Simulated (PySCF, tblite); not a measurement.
# C7H13BN2: geometry, infrared bands and NMR shifts

What infrared bands and NMR shifts should C7H13BN2 (`CN(C)[BH2-][n+]1ccccc1`) show?

Computed with tblite 0.8.0 and PySCF 2.14.0, with density-fitted response routines of our own, on a single molecule in the gas phase. Atoms count from 0, in the outputs and in this text.

### 1 The molecule as given

23 atoms, charge 0, multiplicity 1; geometry from: force field or distance geometry start.

Bonds of the start (Å): C0–N1 1.47, N1–C2 1.45, N1–B3 1.52, B3–N4 1.53, N4–C5 1.34, C5–C6 1.39, C6–C7 1.38, C7–C8 1.38, C8–C9 1.38, C9–N4 1.35, C0–H10 1.12, C0–H11 1.10, C0–H12 1.12, C2–H13 1.10, C2–H14 1.12, C2–H15 1.12, B3–H16 1.18, B3–H17 1.17, C5–H18 1.08, C6–H19 1.10, C7–H20 1.09, C8–H21 1.08, C9–H22 1.07.

### 2 Geometry optimisation with GFN2-xTB

What the job is given:

```
{"job": {"kind": "relax", "xc": "GFN2-xTB", "basis": "xTB"}, "charge": 0, "multiplicity": 1}
C      2.167800    -1.015200     0.506800
N      1.570900     0.322000     0.586800
C      2.678400     1.231100     0.786400
B      0.697500     0.666000    -0.608900
N     -0.743700     0.207400    -0.350100
C     -1.614100     0.878100     0.416600
C     -2.915300     0.446600     0.617200
C     -3.366300    -0.714400     0.017700
C     -2.469600    -1.400000    -0.779500
C     -1.181200    -0.920200    -0.946000
H      3.177900    -0.898300     0.041600
H      1.571400    -1.726700    -0.083800
H      2.265200    -1.344100     1.571700
H      3.616900     0.654300     0.789000
H      2.704900     2.041700     0.019500
H      2.558000     1.697500     1.796800
H      1.122200     0.135100    -1.571600
H      0.785800     1.818600    -0.776300
H     -1.331000     1.787100     0.927300
H     -3.601600     1.010700     1.267700
H     -4.394400    -1.050700     0.175700
H     -2.778400    -2.306200    -1.276800
H     -0.525900    -1.493200    -1.571900
```

The run is started by

```sh
$ OMP_NUM_THREADS=1 python probes_run.py task.json out
```

This one command runs all jobs of the session in turn.

Standard output:

```text
step      E/eV     max force
  0    -780.14386    1.148
  1    -780.27499    0.846
  2    -780.38668    0.670
  3    -780.45354    0.593
  4    -780.51346    0.491
  5    -780.54782    0.397
  6    -780.57230    0.368
  7    -780.59266    0.347
  8    -780.61050    0.265
  9    -780.62597    0.221
 10    -780.63776    0.261
 11    -780.64617    0.234
 12    -780.65364    0.277
 13    -780.66165    0.289
 14    -780.67007    0.215
 15    -780.67765    0.163
 16    -780.68369    0.154
 17    -780.68863    0.150
 18    -780.69300    0.154
 19    -780.69738    0.167
 20    -780.70181    0.161
 21    -780.70585    0.173
 22    -780.70914    0.125
 23    -780.71174    0.134
 24    -780.71439    0.137
 25    -780.71771    0.144
 26    -780.72141    0.141
 27    -780.72498    0.135
 28    -780.72824    0.174
 29    -780.73132    0.176
 30    -780.73463    0.152
 31    -780.73862    0.143
 32    -780.74338    0.175
 33    -780.74911    0.218
 34    -780.75593    0.189
 35    -780.76374    0.262
 36    -780.77250    0.248
 37    -780.78157    0.268
 38    -780.78757    0.359
 39    -780.79879    0.262
 40    -780.80932    0.201
 41    -780.81769    0.183
 42    -780.82566    0.193
 43    -780.83536    0.237
 44    -780.84528    0.211
 45    -780.85412    0.186
 46    -780.85942    0.215
 47    -780.86460    0.159
 48    -780.86900    0.137
 49    -780.87276    0.106
 50    -780.87401    0.101
 51    -780.87586    0.067
 52    -780.87704    0.068
 53    -780.87821    0.065
 54    -780.87919    0.069
 55    -780.88023    0.080
 56    -780.88137    0.082
 57    -780.88259    0.075
 58    -780.88358    0.057
 59    -780.88429    0.061
 60    -780.88487    0.066
 61    -780.88539    0.067
 62    -780.88586    0.059
 63    -780.88628    0.049
 64    -780.88667    0.038
 65    -780.88702    0.038
 66    -780.88727    0.041
 67    -780.88744    0.039
 68    -780.88761    0.037
 69    -780.88786    0.045
 70    -780.88819    0.051
 71    -780.88859    0.053
 72    -780.88908    0.070
 73    -780.88981    0.080
 74    -780.89092    0.091
 75    -780.89222    0.104
 76    -780.89325    0.072
 77    -780.89387    0.055
 78    -780.89423    0.061
 79    -780.89467    0.053
 80    -780.89509    0.043
 81    -780.89534    0.028
 82    -780.89550    0.024
 83    -780.89564    0.023
 84    -780.89575    0.021
 85    -780.89584    0.021
 86    -780.89596    0.024
 87    -780.89611    0.028
 88    -780.89629    0.028
 89    -780.89647    0.028
 90    -780.89664    0.031
 91    -780.89684    0.035
 92    -780.89710    0.037
 93    -780.89740    0.040
 94    -780.89774    0.041
 95    -780.89815    0.041
 96    -780.89852    0.033
 97    -780.89877    0.040
 98    -780.89900    0.045
 99    -780.89923    0.045
100    -780.89987    0.055
101    -780.90061    0.078
102    -780.90192    0.144
103    -780.90326    0.091
104    -780.90416    0.202
105    -780.90690    0.121
106    -780.90965    0.182
107    -780.91286    0.342
108    -780.91879    0.200
109    -780.92394    0.208
110    -780.92951    0.204
111    -780.93890    0.194
112    -780.91686    0.669
113    -780.94878    0.168
114    -780.95391    0.154
115    -780.95939    0.540
116    -780.96946    0.172
117    -780.97498    0.123
118    -780.97786    0.490
119    -780.98919    0.130
120    -780.99310    0.138
121    -780.98873    0.540
122    -781.00151    0.133
123    -781.00429    0.121
124    -781.00982    0.235
125    -781.01373    0.111
126    -781.01757    0.084
127    -781.01981    0.087
128    -781.02174    0.097
129    -781.02417    0.111
130    -781.02755    0.113
131    -781.03041    0.117
132    -781.03267    0.101
133    -781.03462    0.076
134    -781.03631    0.086
135    -781.03790    0.082
136    -781.03958    0.075
137    -781.04152    0.084
138    -781.04391    0.101
139    -781.04607    0.107
140    -781.04751    0.075
141    -781.04887    0.088
142    -781.05048    0.109
143    -781.05240    0.108
144    -781.05444    0.107
145    -781.05662    0.110
146    -781.05916    0.131
147    -781.06240    0.190
148    -781.06567    0.187
149    -781.07099    0.177
150    -781.07790    0.217
151    -781.08630    0.187
152    -781.09283    0.202
153    -781.09907    0.146
154    -781.10260    0.141
155    -781.10549    0.157
156    -781.10862    0.127
157    -781.11211    0.109
158    -781.11532    0.097
159    -781.11705    0.088
160    -781.11845    0.066
161    -781.11963    0.052
162    -781.12028    0.055
163    -781.12058    0.035
164    -781.12079    0.027
165    -781.12092    0.022
166    -781.12100    0.018
167    -781.12107    0.020
168    -781.12113    0.017
169    -781.12120    0.015
170    -781.12126    0.014
171    -781.12132    0.018
172    -781.12136    0.016
173    -781.12139    0.016
174    -781.12142    0.017
175    -781.12146    0.017
176    -781.12149    0.013
177    -781.12153    0.013
178    -781.12158    0.014
179    -781.12164    0.017
180    -781.12173    0.020
181    -781.12182    0.020
182    -781.12191    0.019
183    -781.12198    0.018
184    -781.12202    0.013
185    -781.12206    0.012
186    -781.12209    0.014
187    -781.12213    0.015
188    -781.12216    0.014
189    -781.12220    0.013
190    -781.12223    0.010
191    -781.12226    0.009
```

Relaxation path: (not every step is listed)

```
step  energy from step 0 (eV)  largest force (eV/Å)
   0                   0.0000                1.1479
   1                  -0.1311                0.8462
   2                  -0.2428                0.6701
   3                  -0.3097                0.5933
   4                  -0.3696                0.4905
   5                  -0.4040                0.3966
   6                  -0.4284                0.3676
   7                  -0.4488                0.3469
   8                  -0.4666                0.2647
  25                  -0.5738                0.1442
  42                  -0.6818                0.1927
  59                  -0.7404                0.0613
  76                  -0.7494                0.0715
  93                  -0.7535                0.0399
 110                  -0.7857                0.2042
 127                  -0.8759                0.0873
 144                  -0.9106                0.1071
 161                  -0.9758                0.0525
 178                  -0.9777                0.0145
 186                  -0.9782                0.0140
 187                  -0.9783                0.0149
 188                  -0.9783                0.0139
 189                  -0.9783                0.0127
 190                  -0.9784                0.0103
 191                  -0.9784                0.0094
```

Distances of close pairs at the start and the end, largest changes first:

```
  bond  before (Å)  after (Å)  change (Å)
 B3–N4       1.534      1.603      +0.068
 C0–N1       1.467      1.432      -0.035
C2–H14       1.116      1.089      -0.027
C0–H10       1.118      1.094      -0.025
C6–H19       1.101      1.079      -0.022
B3–H17       1.168      1.187      +0.019
 N1–C2       1.447      1.432      -0.015
C7–H20       1.093      1.079      -0.014
```

The next job starts from the end point, and lists it.

### 3 Harmonic vibrations with GFN2-xTB

What the job is given:

```
{"job": {"kind": "ir", "xc": "GFN2-xTB", "basis": "xTB"}, "charge": 0, "multiplicity": 1}
C      1.868683    -1.152344     0.101608
N      1.737852     0.259810    -0.093171
C      1.663646     0.998386     1.131379
B      0.959213     0.754777    -1.286055
N     -0.529182     0.376376    -0.827244
C     -1.164867     1.169698     0.043176
C     -2.203941     0.725916     0.834670
C     -2.624572    -0.593196     0.725739
C     -1.982967    -1.407404    -0.198262
C     -0.949180    -0.888317    -0.950425
H      2.646645    -1.364032     0.840334
H      2.145713    -1.619568    -0.841750
H      0.933449    -1.631377     0.458195
H      2.452447     0.677814     1.818045
H      1.795612     2.058089     0.919262
H      0.694285     0.872823     1.656728
H      1.207210     0.137795    -2.269927
H      1.017882     1.935192    -1.399065
H     -0.826024     2.193718     0.075440
H     -2.683922     1.405408     1.521401
H     -3.435272    -0.970086     1.329477
H     -2.287943    -2.432967    -0.337923
H     -0.439520    -1.479524    -1.695679
```

Standard output:

```text
mode    cm-1     km/mol
  1      91.6      1.21
  2      91.9      1.89
  3     139.3      0.45
  4     201.8      3.55
  5     209.3      0.15
  6     224.4      0.17
  7     256.5      0.72
  8     344.3     45.32
  9     381.3      0.55
 10     420.5      4.11
 11     422.3      3.56
 12     435.1      6.24
 13     506.1     27.90
 14     614.4      0.37
 15     644.8      8.51
 16     670.7     10.88
 17     747.1      7.76
 18     785.1      4.49
 19     886.5      8.18
 20     889.0     19.43
 21     901.0      0.94
 22     917.7      0.16
 23     922.3      0.51
 24     946.7      0.78
 25     987.1      8.91
 26    1006.6     12.83
 27    1049.7     28.40
 28    1054.5      1.34
 29    1088.5      1.67
 30    1089.2      6.99
 31    1106.2      0.35
 32    1109.9    154.96
 33    1122.3     19.31
 34    1162.8      0.02
 35    1195.5     10.42
 36    1234.9     54.86
 37    1243.6     19.02
 38    1264.8     47.14
 39    1269.7      2.36
 40    1318.1      0.25
 41    1408.8     15.29
 42    1417.3      0.27
 43    1424.2     26.26
 44    1432.4      5.65
 45    1484.4      3.95
 46    1493.9      1.54
 47    1494.1      7.84
 48    1501.5      0.95
 49    1530.7      1.42
 50    1582.7     88.96
 51    2477.3    242.44
 52    2480.0    239.40
 53    2727.7     24.84
 54    2740.5    105.60
 55    2945.4     19.63
 56    2950.4    127.36
 57    3014.3     27.38
 58    3015.9     39.04
 59    3090.8      1.01
 60    3094.9      2.11
 61    3098.1     10.32
 62    3103.9     40.63
 63    3108.4     18.32
```

Which atoms move in the most intense modes:

```
cm⁻¹  km/mol                               atoms
1110   155.0         N4 21 %, H16 12 %, H17 12 %
1235    54.9                  H16 38 %, H17 38 %
1265    47.1                             N1 35 %
1583    89.0  C6 22 %, C8 22 %, C5 21 %, C9 21 %
2477   242.4                            H16 92 %
2480   239.4                            H17 92 %
2740   105.6                  H12 48 %, H15 45 %
2950   127.4                  H10 77 %, H13 16 %
```

### 4 Nuclear shieldings: PBE0/pcSseg-1

The job, as its differences from that of step 3:

```diff
@@ -1,2 +1,2 @@
-{"job": {"kind": "ir", "xc": "GFN2-xTB", "basis": "xTB"}, "charge": 0, "multiplicity": 1}
+{"job": {"kind": "nmr", "xc": "PBE0", "basis": "pcSseg-1"}, "charge": 0, "multiplicity": 1}
 C      1.868683    -1.152344     0.101608
```

With the program's defaults for keys left out, this is: GIAO PBE0/pcSseg-1 NMR shielding, non-relativistic, gas phase.

Standard output:

```text
coarse grid: 18872 points
cycle   1  E = -408.2575271979  dE =  1.577e+00  |g| = 4.824e-01  |ddm| = 4.309e+00
cycle   2  E = -408.0539008008  dE =  2.036e-01  |g| = 9.903e-01  |ddm| = 1.761e+00
cycle   3  E = -408.3142901054  dE = -2.604e-01  |g| = 2.433e-01  |ddm| = 1.361e+00
cycle   4  E = -408.3283384551  dE = -1.405e-02  |g| = 4.734e-02  |ddm| = 2.349e-01
cycle   5  E = -408.3284489190  dE = -1.105e-04  |g| = 4.143e-02  |ddm| = 8.140e-02
cycle   6  E = -408.3289129159  dE = -4.640e-04  |g| = 9.182e-03  |ddm| = 4.954e-02
cycle   7  E = -408.3289307035  dE = -1.779e-05  |g| = 2.853e-03  |ddm| = 9.137e-03
cycle   8  E = -408.3289323734  dE = -1.670e-06  |g| = 6.747e-04  |ddm| = 2.247e-03
final grid: 181488 points
cycle   9  E = -408.3824812501  dE = -7.565e-05  |g| = 9.605e-03  |ddm| = 5.697e-02
cycle  10  E = -408.3824715061  dE =  9.744e-06  |g| = 1.166e-02  |ddm| = 2.451e-02
cycle  11  E = -408.3825041632  dE = -3.266e-05  |g| = 2.830e-03  |ddm| = 1.427e-02
cycle  12  E = -408.3825060640  dE = -1.901e-06  |g| = 4.456e-04  |ddm| = 3.106e-03
cycle  13  E = -408.3825061084  dE = -4.446e-08  |g| = 1.325e-04  |ddm| = 5.353e-04
cycle  14  E = -408.3825061121  dE = -3.675e-09  |g| = 5.967e-05  |ddm| = 1.915e-04
cycle  15  E = -408.3825061130  dE = -9.061e-10  |g| = 1.801e-05  |ddm| = 6.755e-05
converged SCF energy = -408.3825061130

GIAO shielding tensors (ppm)
atom      isotropic    diamagn.    paramagn.     s11        s22        s33       span
  0 C      140.719     249.105    -108.386    116.844    122.786    182.527     65.683
  1 N      214.965     325.925    -110.960    193.442    224.364    227.089     33.646
  2 C      140.701     248.912    -108.212    116.403    122.952    182.748     66.345
  3 B      103.790     192.967     -89.177     95.490    103.376    112.503     17.013
  4 N       17.409     333.350    -315.941   -126.266    -84.022    262.515    388.780
  5 C       40.434     252.666    -212.232    -54.334     27.779    147.856    202.189
  6 C       56.189     256.848    -200.659    -55.832     47.031    177.369    233.201
  7 C       48.049     253.644    -205.595    -65.243     25.277    184.114    249.358
  8 C       56.139     256.810    -200.671    -55.899     47.020    177.296    233.194
  9 C       40.388     252.875    -212.486    -54.271     27.408    148.029    202.300
 10 H       29.594      30.619      -1.025     24.543     27.183     37.057     12.514
 11 H       29.372      31.555      -2.183     25.433     26.003     36.679     11.246
 12 H       31.311      33.669      -2.358     26.256     33.026     34.651      8.395
 13 H       29.590      30.514      -0.924     24.550     27.160     37.059     12.509
 14 H       29.340      31.404      -2.065     25.445     25.927     36.647     11.202
 15 H       31.265      33.542      -2.278     26.273     32.854     34.667      8.394
 16 H       28.622      32.798      -4.176     25.480     27.960     32.428      6.948
 17 H       28.628      32.847      -4.219     25.510     27.964     32.409      6.899
 18 H       23.973      32.972      -8.998     19.889     24.217     27.815      7.927
 19 H       23.913      30.395      -6.482     20.899     24.058     26.782      5.883
 20 H       24.066      29.621      -5.555     21.008     24.472     26.716      5.708
 21 H       23.906      30.464      -6.558     20.892     24.051     26.775      5.884
 22 H       23.981      33.072      -9.091     19.910     24.224     27.808      7.898
```

Run time: 1.8 min. Hardware: 1 thread of Arm Neoverse N1, shared host; peak memory 1.1 GiB.

The references, computed at this level on geometries of the same kind, shield at (ppm): 1H TMS 31.72, 13C TMS 186.9, 15N NH3 267.7, 11B BF3·OEt2 100.1. Their shielding less the atom's gives the shift. The references are single molecules in the gas phase, so shifts against H2O, NH3, PH3, H3PO4 or CFCl3 are not on the usual liquid scales and can be off by tens of ppm. Atoms listed in one row are averaged.

```
                       atoms                                         environment  σ (ppm)  δ (ppm)  δ scaled to CDCl3
                      C5, C9                 aromatic CH next to a ring nitrogen     40.4    146.5              141.1
                          C7                                         aromatic CH     48.0    138.9              133.6
                      C6, C8                                         aromatic CH     56.2    130.8              125.7
                      C0, C2                           methyl carbon bonded to N    140.7     46.2               43.2
                    H19, H21                          hydrogen on an aromatic CH    23.91     7.81               7.47
                    H18, H22  hydrogen on an aromatic CH next to a ring nitrogen    23.98     7.74               7.40
                         H20                          hydrogen on an aromatic CH    24.07     7.65               7.32
                    H16, H17                   hydrogen on a boron bonded to 2 N    28.63     3.09                  –
H10, H11, H12, H13, H14, H15             hydrogen on a methyl carbon bonded to N    30.08     1.64               1.65
                          N4                    donor nitrogen of a Lewis adduct     17.4    250.3                  –
                          N1                           nitrogen bonded to 2 C, B    215.0     52.8                  –
                          B3                            boron bonded to 2 N, 2 H    103.8     -3.7                  –
```

The scaled column applies a straight-line fit of computed shieldings to shifts measured in CDCl3 (root-mean-square error 0.16 ppm for H, 1.9 ppm for C).

Charges from the same density, by scheme (e):

```
 atoms  Mulliken    IAO  Hirshfeld  ESP fit
C0, C2     -0.08  -0.29      -0.08    -0.48
    N1     -0.65  -0.27      -0.13     0.09
    B3      0.17  -0.15      -0.01    -0.38
    N4     -0.54  -0.05       0.01     0.14
C5, C9      0.21  -0.01       0.05     0.03
C6, C8     -0.16  -0.16      -0.04    -0.31
    C7      0.00  -0.12      -0.02     0.06
```

Mayer bond orders: C0–N1 1.01, N1–C2 1.01, N1–B3 0.87, B3–N4 0.56, N4–C5 1.29, C5–C6 1.44, C6–C7 1.40, C7–C8 1.40, C8–C9 1.44, C9–N4 1.29.

Ring of atoms N4, C5, C6, C7, C8, C9: NICS(0) -7.8, NICS(1) -10.6, NICS(1)zz -26.1 ppm (means of both faces).

### 5 Summary of results

| quantity | value |
| --- | --- |
| strongest single infrared mode (GFN2-xTB) | 2477 cm⁻¹, 242 km/mol |
| zero-point energy (GFN2-xTB) | 119.5 kcal/mol |
| 13C shifts against TMS (PBE0/pcSseg-1, means over atoms taken as alike) | 146.5, 138.9, 130.8, 46.2 ppm |
| 1H shifts against TMS (PBE0/pcSseg-1, means over atoms taken as alike) | 7.81, 7.74, 7.65, 3.09, 1.64 ppm |
| 15N shifts against NH3 (PBE0/pcSseg-1) | 250.3, 52.8 ppm |
| 11B shifts against BF3·OEt2 (PBE0/pcSseg-1) | -3.7 ppm |

**Reading.** The optimisation took 191 steps and gained 0.978 eV; among the close pairs (by a distance rule), B3–N4 changed most, from 1.534 to 1.603 Å. All 63 modes are real, so the xTB geometry is a minimum. GFN2-xTB is a fitted tight-binding method: band positions and strengths are rough. Its intensities can rank the bands wrongly. At PBE0/pcSseg-1: The widest tensor belongs to N4: span 389 ppm, with a paramagnetic part of -316 ppm. NICS(1)zz of -26 ppm above the planar ring from N4 marks a diatropic (aromatic) ring current.
